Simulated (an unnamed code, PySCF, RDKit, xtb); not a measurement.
**Isomers of InH2SeCl3, a sample narrowed down**

A sample of isomers of InH2SeCl3 is drawn. Aim: find which of them has the lowest free energy at 298.15 K, then its properties. The sample is small against all isomers, and the most stable one of this formula need not be in it.

Plan: many cheap relaxations first (GFN2-xTB), then density-functional screening, relaxation at PBE0-D4/def2-SVP, vibrations (at GFN2-xTB) and a final energy. The numbers are computed, not measured.

**1. Drawing up candidates**

Isomers were drawn by moving bonds and hydrogen atoms under normal valences; this is a sample, not all of them. O–O, O–halogen and N–halogen bonds and N–N–N chains are not drawn. That gives 3 candidates.

| label | SMILES | spin |
| --- | --- | --- |
| c360 | Cl[SeH+][InH-]([Cl])[Cl] | singlet |
| c516 | [Cl][InH2-][Se+](Cl)Cl | singlet |
| c521 | [Cl][In-]([Cl])([Cl])[SeH2+] | singlet |

Candidates are built by distance geometry, with a force field where one applies, in up to four conformers (letters a to d).

**2. Search with GFN2-xTB**

All 6 starts are relaxed the same way. One of them, c516a (drawn by moving bonds, embedded by distance geometry and UFF), in full:

Contents of start.xyz:

```xyz
7
c516a
Cl    -1.308655     1.450460     0.396901
Cl     1.193572    -1.158840    -0.887563
Cl     2.449357     1.705547    -0.290221
In     0.172039     0.481347     1.981724
Se     2.335711    -0.271737     0.844511
H     -0.632029    -1.016372     2.736505
H      0.539258     1.640437     3.272596
```

On the command line:

```sh
xtb start.xyz --gfn 2 --opt
```

Output, cut to the lines that bear on the results:

```text
* xtb version 6.7.1
[...]
          :  # basis functions                  52          :
[...]
          :  # electrons                        32          :
[...]
          :  Hamiltonian                  GFN2-xTB          :
[...]
          :  net charge                          0          :
          :  unpaired electrons                  0          :
[...]
   *** convergence criteria satisfied after 17 iterations ***
[...]
   *** GEOMETRY OPTIMIZATION CONVERGED AFTER 14 ITERATIONS ***
[...]
   *** convergence criteria satisfied after 3 iterations ***
[...]
         ::                     SUMMARY                     ::
         :::::::::::::::::::::::::::::::::::::::::::::::::::::
         :: total energy             -19.158992156118 Eh    ::
         :: gradient norm              0.000382781117 Eh/a0 ::
         :: HOMO-LUMO gap              2.736937562913 eV    ::
         ::.................................................::
         :: SCC energy               -19.172842569035 Eh    ::
         :: -> isotropic ES            0.018615221235 Eh    ::
         :: -> anisotropic ES          0.003355619406 Eh    ::
         :: -> anisotropic XC         -0.000146273451 Eh    ::
         :: -> dispersion             -0.008980471351 Eh    ::
         :: repulsion energy           0.013850412917 Eh    ::
         :: add. restraining           0.000000000000 Eh    ::
         :: total charge              -0.000000000000 e     ::
         :::::::::::::::::::::::::::::::::::::::::::::::::::::
[...]
        16        2.0000           -0.4196561             -11.4194 (HOMO)
        17                         -0.3190755              -8.6825 (LUMO)
[...]
     #   Z          covCN         q      C6AA      α(0)
     1  17 Cl       0.788    -0.212   105.702    15.727
     2  17 Cl       1.082     0.031    98.286    15.167
     3  17 Cl       1.084     0.031    98.298    15.168
     4  49 In       3.577     0.082   279.161    31.524
     5  34 Se       2.381     0.158   230.526    26.456
     6   1 H        0.906    -0.045     3.972     3.118
     7   1 H        0.906    -0.045     3.977     3.120
[...]
     #   Z sym  total        # sym  WBO       # sym  WBO       # sym  WBO
 ---------------------------------------------------------------------------
     1  17 Cl   1.340 --     4 In   1.142
     2  17 Cl   1.485 --     5 Se   1.291     4 In   0.120
     3  17 Cl   1.484 --     5 Se   1.290     4 In   0.120
     4  49 In   2.995 --     1 Cl   1.142     6 H    0.734     7 H    0.734
                             5 Se   0.145     3 Cl   0.120     2 Cl   0.120
     5  34 Se   2.749 --     2 Cl   1.291     3 Cl   1.290     4 In   0.145
     6   1 H    0.998 --     4 In   0.734     7 H    0.151
     7   1 H    0.998 --     4 In   0.734     6 H    0.151
 ---------------------------------------------------------------------------
[...]
molecular dipole:
                 x           y           z       tot (Debye)
 q only:        1.455      -0.616      -0.128
   full:        0.871      -0.343      -0.189       2.427
molecular quadrupole (traceless):
[...]
          | TOTAL ENERGY              -19.158992156118 Eh   |
          | GRADIENT NORM               0.000382781117 Eh/α |
          | HOMO-LUMO GAP               2.736937562913 eV   |
           -------------------------------------------------
[...]
```

**3. The minima found**

6 of the 6 relaxations converged; 1 ended on a minimum already found. 5 distinct structures remain:

| label | start | SMILES after | spin | energy (kcal/mol) |
| --- | --- | --- | --- | --- |
| c521b | drawn | [Cl][In]([Cl])([Cl])[SeH2] ‡ | singlet | 0.0 |
| c360b | drawn | [Cl][SeH][InH]([Cl])[Cl] ‡ | singlet | 19.1 |
| c360a | drawn | [Cl][SeH][InH]([Cl])[Cl] ‡ | singlet | 19.1 |
| c516a | drawn | [Cl][InH2][Se]([Cl])[Cl] ‡ | singlet | 37.9 |
| c516b | drawn | [Cl][InH2][Se]([Cl])[Cl] ‡ | singlet | 38.0 |

‡ marks the bonded skeleton alone, with all bonds drawn single: no Lewis structure was assigned that passes a check against the bond lengths.

**4. Screening with a density functional**

A choice of the minima (the low ones first, few conformers of a pattern, up to a cap) and the lowest that fell apart get a single point at r2SCAN-D4/def2-SVP on the tight-binding geometry, and one at HF/STO-3G for comparison. The lowest singlets are also tried as triplets at the same geometry (label ending in t). The first, c521b:

Contents of input.yaml:

```yaml
basis:
  gaussian:
    orbitals: def2-SVP
crystal:
  periodic: [false, false, false]
  atoms:
    - {symbol: Cl, position_ang: [-0.792662, 1.971075, 0.646322]}
    - {symbol: Cl, position_ang: [-1.677057, -1.765116, -0.307591]}
    - {symbol: Cl, position_ang: [2.083843, -0.687817, 0.277385]}
    - {symbol: In, position_ang: [-0.107331, -0.092332, -0.144212]}
    - {symbol: Se, position_ang: [0.284208, 0.726387, -2.981614]}
    - {symbol: H, position_ang: [1.719651, 0.728587, -2.786291]}
    - {symbol: H, position_ang: [0.200723, 2.121510, -2.599680]}
scf:
  lower_state_search: off
output:
  orbitals: {seedname: orbitals}
hamiltonian:
  xc: r2scan
  dispersion: d4
```

On the command line:

```sh
dft run input.yaml --threads 2 --pin off --max-ram 5220MiB --events-out events.jsonl --progress --plain --runs-dir runs
```

Output, cut to the lines that bear on the results:

```text
Warning: RAYON_NUM_THREADS=2 ignored (pool sized by the plan → 2); use --threads N
Functional definition: r2SCAN
  name "r2SCAN"
[...]
1363 factors; their error is unknown
[...]
mean field -108108.30205498 eV, -3972.9068220814 hartree, gradient 3.7e-6 eV, S^2 0.000000; 0 other end points of the search recorded, 0 dependent functions left out
reference -108108.30206960 eV, -3972.9068226187 hartree; 54, 54 occupied and 68, 68 virtual orbitals, 1363 factors
Total energy: -108108.36763482 eV, -3972.9092320963 hartree
Checks for a lower state left out: stability, starts, cluster_reference, orbital_swaps, neighbouring_geometries, increment
```

Run time: 1.9 s. Hardware: 2 threads of Intel Xeon 6975P-C (Granite Rapids), shared host; peak memory 0.19 GiB.

Relative energies in kcal/mol, each column from its lowest structure that stays in one piece:

| label | SMILES | spin | GFN2-xTB | HF/STO-3G | r2SCAN-D4/def2-SVP |
| --- | --- | --- | --- | --- | --- |
| c521b | [Cl][In]([Cl])([Cl])[SeH2] ‡ | singlet | 0.0 | 0.0 | 0.0 |
| c360b | [Cl][SeH][InH]([Cl])[Cl] ‡ | singlet | 19.1 | 65.8 | 48.2 |
| c360a | [Cl][SeH][InH]([Cl])[Cl] ‡ | singlet | 19.1 | 67.4 | 50.2 |
| c516a | [Cl][InH2][Se]([Cl])[Cl] ‡ | singlet | 37.9 | 139.4 | 97.4 |
| c521bt | [Cl][In]([Cl])([Cl])[SeH2] ‡ | triplet | – | – | 111.7 |
| c360bt | [Cl][SeH][InH]([Cl])[Cl] ‡ | triplet | – | – | 115.8 |

‡ marks the bonded skeleton alone, with all bonds drawn single: no Lewis structure was assigned that passes a check against the bond lengths.

**5. Refinement at PBE0-D4/def2-SVP**

3 candidates are relaxed at PBE0-D4/def2-SVP (chosen among the lowest in one piece). The first, c521b:

input.yaml, as its differences from that of step 4:

```diff
@@ -1,4 +1 @@
-basis:
-  gaussian:
-    orbitals: def2-SVP
 crystal:
@@ -13,8 +10,6 @@
     - {symbol: H, position_ang: [0.200723, 2.121510, -2.599680]}
-scf:
-  lower_state_search: off
-output:
-  orbitals: {seedname: orbitals}
-hamiltonian:
-  xc: r2scan
-  dispersion: d4
+basis:
+  gaussian: {orbitals: def2-SVP}
+hamiltonian: {xc: {name: PBE0}, dispersion: d4}
+scf: {lower_state_search: off}
+relax: {f_tol: 0.006}
```

On the command line:

```sh
dft run input.yaml --threads 2 --pin off --max-ram 5220MiB --events-out events.jsonl --progress --plain --runs-dir runs
```

Output, cut to the lines that bear on the results:

```text
Warning: RAYON_NUM_THREADS=2 ignored (pool sized by the plan → 2); use --threads N
[...]
Functional definition: PBE0
  name "PBE0"
[...]
1312 factors; integrals over basis functions are off by at most 3.2e-4 eV
[...]
mean field -108088.65706417 eV, -3972.1848819850 hartree, gradient 4.3e-6 eV, S^2 0.000000; 0 other end points of the search recorded, 0 dependent functions left out
[...]
reference -108088.65709975 eV, -3972.1848832926 hartree; 54, 54 occupied and 68, 68 virtual orbitals, 1312 factors
relax step   1: F+E_penalty+E_count = -108088.89515981 eV  Δ(F+E_penalty+E_count) = +0.000e0 eV  max|allowed force component| = 5.623e-1 eV/Å  Δτ_max = 0.0000 Å  (14 SCF iters, accepted)
[...]
relax step   6: F+E_penalty+E_count = -108088.96950916 eV  Δ(F+E_penalty+E_count) = -2.593e-4 eV  max|allowed force component| = 1.345e-2 eV/Å  Δτ_max = 0.0215 Å  (18 SCF iters, accepted)
[...]
relax step   7: F+E_penalty+E_count = -108088.96952650 eV  Δ(F+E_penalty+E_count) = -1.734e-5 eV  max|allowed force component| = 5.705e-3 eV/Å  Δτ_max = 0.0086 Å  (13 SCF iters, accepted)
Total energy: -108088.96956167 eV, -3972.1963660564 hartree
Atom 0 at    -0.783507     2.045037     0.536596 Å, force    -0.002337    -0.000638    -0.000362 eV/Å
Atom 1 at    -1.700248    -1.786048    -0.339452 Å, force     0.003424     0.003803    -0.002176 eV/Å
Atom 2 at     2.142240    -0.658438     0.163719 Å, force    -0.000921    -0.002172    -0.000762 eV/Å
Atom 3 at    -0.106724    -0.081081    -0.203769 Å, force     0.002425     0.002052     0.003044 eV/Å
Atom 4 at     0.270939     0.702838    -2.913566 Å, force     0.000241     0.000746    -0.001959 eV/Å
Atom 5 at     1.723498     0.675636    -2.667951 Å, force    -0.005596     0.001913     0.001589 eV/Å
Atom 6 at     0.165178     2.104350    -2.471258 Å, force     0.002763    -0.005705     0.000626 eV/Å
Dipole moment:     0.242106     0.389556    -0.915601 e Å
Checks for a lower state left out: stability, starts, cluster_reference, orbital_swaps, neighbouring_geometries, increment
```

Run time: 17 s. Hardware: 2 threads of Intel Xeon 6975P-C (Granite Rapids), shared host; peak memory 0.34 GiB.

Energy change by step (eV): 0.0000, -0.0140, -0.0704, -0.0736, -0.0741, -0.0743, -0.0744.

After the run. Bond lengths: Cl1–In4 2.351 Å, Cl2–In4 2.338 Å, Cl3–In4 2.351 Å, In4–Se5 2.846 Å, Se5–H6 1.473 Å, Se5–H7 1.473 Å. Angles: Cl1–In4–Cl2 118.8°, Cl1–In4–Cl3 116.6°, Cl1–In4–Se5 95.1°, Cl2–In4–Cl3 118.8°, Cl2–In4–Se5 103.7°, Cl3–In4–Se5 95.1°, In4–Se5–H6 88.1°, In4–Se5–H7 88.1°, H6–Se5–H7 92.2°.

**6. After refinement**

| label | spin | r2SCAN-D4/def2-SVP (kcal/mol) | PBE0-D4/def2-SVP, relaxed (kcal/mol) | time | note |
| --- | --- | --- | --- | --- | --- |
| c521b | singlet | 0.0 | 0.0 | 17 s |  |
| c360a | singlet | 50.2 | 41.8 | 74 s | same minimum as c360b |
| c360b | singlet | 48.2 | 41.8 | 40 s |  |

c521b: Bond lengths: Cl1–In4 2.351 Å, Cl2–In4 2.338 Å, Cl3–In4 2.351 Å, In4–Se5 2.846 Å, Se5–H6 1.473 Å, Se5–H7 1.473 Å. Angles: Cl1–In4–Cl2 118.8°, Cl1–In4–Cl3 116.6°, Cl1–In4–Se5 95.1°, Cl2–In4–Cl3 118.8°, Cl2–In4–Se5 103.7°, Cl3–In4–Se5 95.1°, In4–Se5–H6 88.1°, In4–Se5–H7 88.1°, H6–Se5–H7 92.2°.

c360a: Bond lengths: Cl2–In4 2.431 Å, Cl3–In4 2.347 Å, Cl1–Se5 2.207 Å, In4–Se5 2.820 Å, Se5–H6 1.474 Å, In4–H7 1.701 Å. Angles: Cl2–In4–Cl3 108.4°, Cl2–In4–Se5 67.5°, Cl3–In4–Se5 101.3°, Cl1–Se5–In4 115.9°, Cl2–In4–H7 120.2°, Cl3–In4–H7 127.4°, Se5–In4–H7 114.5°, Cl1–Se5–H6 94.2°, In4–Se5–H6 86.3°.

c360b: Bond lengths: Cl2–In4 2.431 Å, Cl3–In4 2.347 Å, Cl1–Se5 2.207 Å, In4–Se5 2.820 Å, Se5–H6 1.474 Å, In4–H7 1.701 Å. Angles: Cl2–In4–Cl3 108.3°, Cl2–In4–Se5 67.5°, Cl3–In4–Se5 101.1°, Cl1–Se5–In4 115.8°, Cl2–In4–H7 120.3°, Cl3–In4–H7 127.4°, Se5–In4–H7 114.5°, Cl1–Se5–H6 94.2°, In4–Se5–H6 86.3°.

**7. Vibrations and thermal terms**

The lowest few in one piece go on as finalists. In this search the thermal terms come from GFN2-xTB at its own nearest minimum. The first, c521b:

Contents of start.xyz:

```xyz
7
c521b
Cl    -0.783507     2.045037     0.536596
Cl    -1.700248    -1.786048    -0.339452
Cl     2.142240    -0.658438     0.163719
In    -0.106724    -0.081081    -0.203769
Se     0.270939     0.702838    -2.913566
H      1.723498     0.675636    -2.667951
H      0.165178     2.104350    -2.471258
```

On the command line:

```sh
xtb start.xyz --gfn 2 --ohess tight
```

Output, cut to the lines that bear on the results:

```text
* xtb version 6.7.1
[...]
          :  # basis functions                  52          :
[...]
          :  # electrons                        32          :
[...]
          :  Hamiltonian                  GFN2-xTB          :
[...]
          :  net charge                          0          :
          :  unpaired electrons                  0          :
[...]
   *** convergence criteria satisfied after 14 iterations ***
[...]
   *** GEOMETRY OPTIMIZATION CONVERGED AFTER 8 ITERATIONS ***
[...]
   *** convergence criteria satisfied after 3 iterations ***
[...]
         ::                     SUMMARY                     ::
         :::::::::::::::::::::::::::::::::::::::::::::::::::::
         :: total energy             -19.219398678511 Eh    ::
         :: gradient norm              0.000211768043 Eh/a0 ::
         :: HOMO-LUMO gap              3.469963619870 eV    ::
         ::.................................................::
         :: SCC energy               -19.239256835073 Eh    ::
         :: -> isotropic ES            0.029640667277 Eh    ::
         :: -> anisotropic ES         -0.000700598471 Eh    ::
         :: -> anisotropic XC         -0.000983020328 Eh    ::
         :: -> dispersion             -0.007565813937 Eh    ::
         :: repulsion energy           0.019858156562 Eh    ::
         :: add. restraining           0.000000000000 Eh    ::
         :: total charge               0.000000000000 e     ::
         :::::::::::::::::::::::::::::::::::::::::::::::::::::
[...]
        16        2.0000           -0.4316371             -11.7454 (HOMO)
        17                         -0.3041183              -8.2755 (LUMO)
[...]
     #   Z          covCN         q      C6AA      α(0)
     1  17 Cl       0.787    -0.164   104.135    15.610
     2  17 Cl       0.787    -0.136   103.262    15.545
     3  17 Cl       0.787    -0.163   104.132    15.610
     4  49 In       3.007     0.127   277.134    31.411
     5  34 Se       2.495     0.005   235.563    26.744
     6   1 H        0.924     0.166     1.291     1.777
     7   1 H        0.924     0.166     1.290     1.776
[...]
          | TOTAL ENERGY              -19.219398678524 Eh   |
          | TOTAL ENTHALPY            -19.192928915503 Eh   |
          | TOTAL FREE ENERGY         -19.242723802341 Eh   |
          | GRADIENT NORM               0.000211444396 Eh/α |
[...]
```

**8. Thermal terms of the finalists**

As xtb prints them, at 298.15 K, with its own treatment of low modes:

| label | SMILES | spin | lowest mode (cm⁻¹) | zero-point (kcal/mol) | G − E (kcal/mol) |
| --- | --- | --- | --- | --- | --- |
| c521b | [Cl][In]([Cl])([Cl])[SeH2] ‡ | singlet | 46i | 9.9 | -14.6 |
| c360b | [Cl][SeH][InH]([Cl])[Cl] ‡ | singlet | 31 | 9.6 | -15.0 |

‡ marks the bonded skeleton alone, with all bonds drawn single: no Lewis structure was assigned that passes a check against the bond lengths.

c521b keeps an imaginary mode, a small one that points to a nearly free motion; the harmonic terms are rough for it.

**9. Last filter: a higher level**

Single points at CCSD(T)/def2-SVP + MP2/def2-TZVPP - MP2/def2-SVP on the refined geometries decide the order.

c521b, CCSD(T)/def2-SVP:

Contents of input.yaml:

```yaml
crystal:
  periodic: [false, false, false]
  atoms:
    - symbol: Cl
      position_ang: [-0.783507, 2.045037, 0.536596]
    - symbol: Cl
      position_ang: [-1.700248, -1.786048, -0.339452]
    - symbol: Cl
      position_ang: [2.142240, -0.658438, 0.163719]
    - symbol: In
      position_ang: [-0.106724, -0.081081, -0.203769]
    - symbol: Se
      position_ang: [0.270939, 0.702838, -2.913566]
    - symbol: H
      position_ang: [1.723498, 0.675636, -2.667951]
    - symbol: H
      position_ang: [0.165178, 2.104350, -2.471258]
basis:
  gaussian: {orbitals: def2-SVP}
correlation: {method: ccsd_t, frozen_orbitals: {Se: 9, In: 4, H: 0, Cl: 5}}
```

On the command line:

```sh
dft run input.yaml --threads 2 --pin off --max-ram 5220MiB --events-out events.jsonl --progress --plain --runs-dir runs
```

Output, cut to the lines that bear on the results:

```text
Warning: RAYON_NUM_THREADS=2 ignored (pool sized by the plan → 2); use --threads N
Functional definition: HF
  name "HF"
[...]
1226 factors; integrals over basis functions are off by at most 1.0e-3 eV
[...]
mean field -107979.17835628 eV, -3968.1616136775 hartree, gradient 1.6e-6 eV, S^2 0.000000; 0 other end points of the search recorded, 0 dependent functions left out
28 core orbitals not correlated: weight in the atoms' cores, before any rotation towards them, 1.000 or more for the frozen orbitals, at most 0.000 for the correlated occupied ones
reference -107979.17835628 eV, -3968.1616136775 hartree; 26, 26 occupied and 68, 68 virtual orbitals, 1226 factors
second order -19.67522805 eV of doubles, -0.00000000 eV of singles
cycle   1  -20.47213669 eV  change   -8.0e-1 eV  update   9.0e-2
[...]
cycle   9  -20.97915798 eV  change   -7.8e-6 eV  update   9.8e-6
perturbative correction -0.48983908 eV, -0.0180012543 hartree
Total energy: -108000.64735335 eV, -3968.9505847675 hartree
```

It took 12 s on 2 threads of Intel Xeon 6975P-C (Granite Rapids), shared host; peak memory 0.64 GiB.

**10. c521b at MP2/def2-TZVPP**

Contents of input.yaml:

```yaml
crystal:
  periodic: [false, false, false]
  atoms:
    - {symbol: Cl, position_ang: [-0.783507, 2.045037, 0.536596]}
    - {symbol: Cl, position_ang: [-1.700248, -1.786048, -0.339452]}
    - {symbol: Cl, position_ang: [2.142240, -0.658438, 0.163719]}
    - {symbol: In, position_ang: [-0.106724, -0.081081, -0.203769]}
    - {symbol: Se, position_ang: [0.270939, 0.702838, -2.913566]}
    - {symbol: H, position_ang: [1.723498, 0.675636, -2.667951]}
    - {symbol: H, position_ang: [0.165178, 2.104350, -2.471258]}
basis:
  gaussian: {orbitals: def2-TZVPP}
correlation: {method: mp2, frozen_orbitals: {Se: 9, In: 4, H: 0, Cl: 5}}
```

On the command line:

```sh
dft run input.yaml --threads 2 --pin off --max-ram 5220MiB --events-out events.jsonl --progress --plain --runs-dir runs
```

Output:

```text
Warning: RAYON_NUM_THREADS=2 ignored (pool sized by the plan → 2); use --threads N
[... 2 set-up lines as earlier in the session ...]
  exchange = exact_x
  correlation = 0
1694 factors; integrals over basis functions are off by at most 8.7e-4 eV
mean field evaluation 1: about -107997.9638 eV, gradient 2.5e1 eV
mean field evaluation 2: about -107998.0614 eV, gradient 2.5e1 eV
mean field evaluation 4: about -108000.2819 eV, gradient 2.6e0 eV
mean field evaluation 8: about -108000.3238 eV, gradient 2.6e-1 eV
mean field -108000.32410772 eV, -3968.9387057096 hartree, gradient 7.2e-6 eV, S^2 0.000000; 0 other end points of the search recorded, 0 dependent functions left out
28 core orbitals not correlated: weight in the atoms' cores, before any rotation towards them, 1.000 or more for the frozen orbitals, at most 0.000 for the correlated occupied ones
reference -108000.32410772 eV, -3968.9387057096 hartree; 26, 26 occupied and 198, 198 virtual orbitals, 1694 factors
second order -30.67269991 eV of doubles, -0.00000000 eV of singles
Total energy: -108030.99680763 eV, -3970.0659066408 hartree
```

Wall time 6.3 s (2 threads of Intel Xeon 6975P-C (Granite Rapids), shared host); peak memory 0.77 GiB.

**11. c360b at CCSD(T)/def2-SVP**

Contents of input.yaml:

```yaml
crystal:
  periodic: [false, false, false]
  atoms:
    - {symbol: Cl, position_ang: [-2.652078, 0.241808, 3.346833]}
    - {symbol: Cl, position_ang: [0.235481, -2.037522, -0.172548]}
    - {symbol: Cl, position_ang: [1.165384, 1.613316, 0.722538]}
    - {symbol: In, position_ang: [-0.464257, 0.285867, -0.321991]}
    - {symbol: Se, position_ang: [-1.589908, -1.040435, 1.897724]}
    - {symbol: H, position_ang: [-0.276958, -0.867855, 2.544465]}
    - {symbol: H, position_ang: [-1.589999, 0.768904, -1.502036]}
basis:
  gaussian: {orbitals: def2-SVP}
correlation: {method: ccsd_t, frozen_orbitals: {Se: 9, In: 4, H: 0, Cl: 5}}
```

On the command line:

```sh
dft run input.yaml --threads 2 --pin off --max-ram 5220MiB --events-out events.jsonl --progress --plain --runs-dir runs
```

Output, cut to the lines that bear on the results:

```text
Warning: RAYON_NUM_THREADS=2 ignored (pool sized by the plan → 2); use --threads N
[... 2 set-up lines as earlier in the session ...]
[...]
1228 factors; integrals over basis functions are off by at most 9.9e-4 eV
[...]
mean field -107976.89041784 eV, -3968.0775334905 hartree, gradient 2.6e-6 eV, S^2 0.000000; 0 other end points of the search recorded, 0 dependent functions left out
28 core orbitals not correlated: weight in the atoms' cores, before any rotation towards them, 1.000 or more for the frozen orbitals, at most 0.000 for the correlated occupied ones
reference -107976.89041784 eV, -3968.0775334905 hartree; 26, 26 occupied and 68, 68 virtual orbitals, 1228 factors
second order -19.74582622 eV of doubles, -0.00000000 eV of singles
cycle   1  -20.53851572 eV  change   -7.9e-1 eV  update   9.9e-2
[...]
cycle   9  -21.10387101 eV  change   -2.8e-5 eV  update   3.0e-5
perturbative correction -0.53425031 eV, -0.0196333367 hartree
Total energy: -107998.52853915 eV, -3968.8727197821 hartree
```

Run time: 12 s. Hardware: 2 threads of Intel Xeon 6975P-C (Granite Rapids), shared host; peak memory 0.64 GiB.

[end of part 1 of 2]
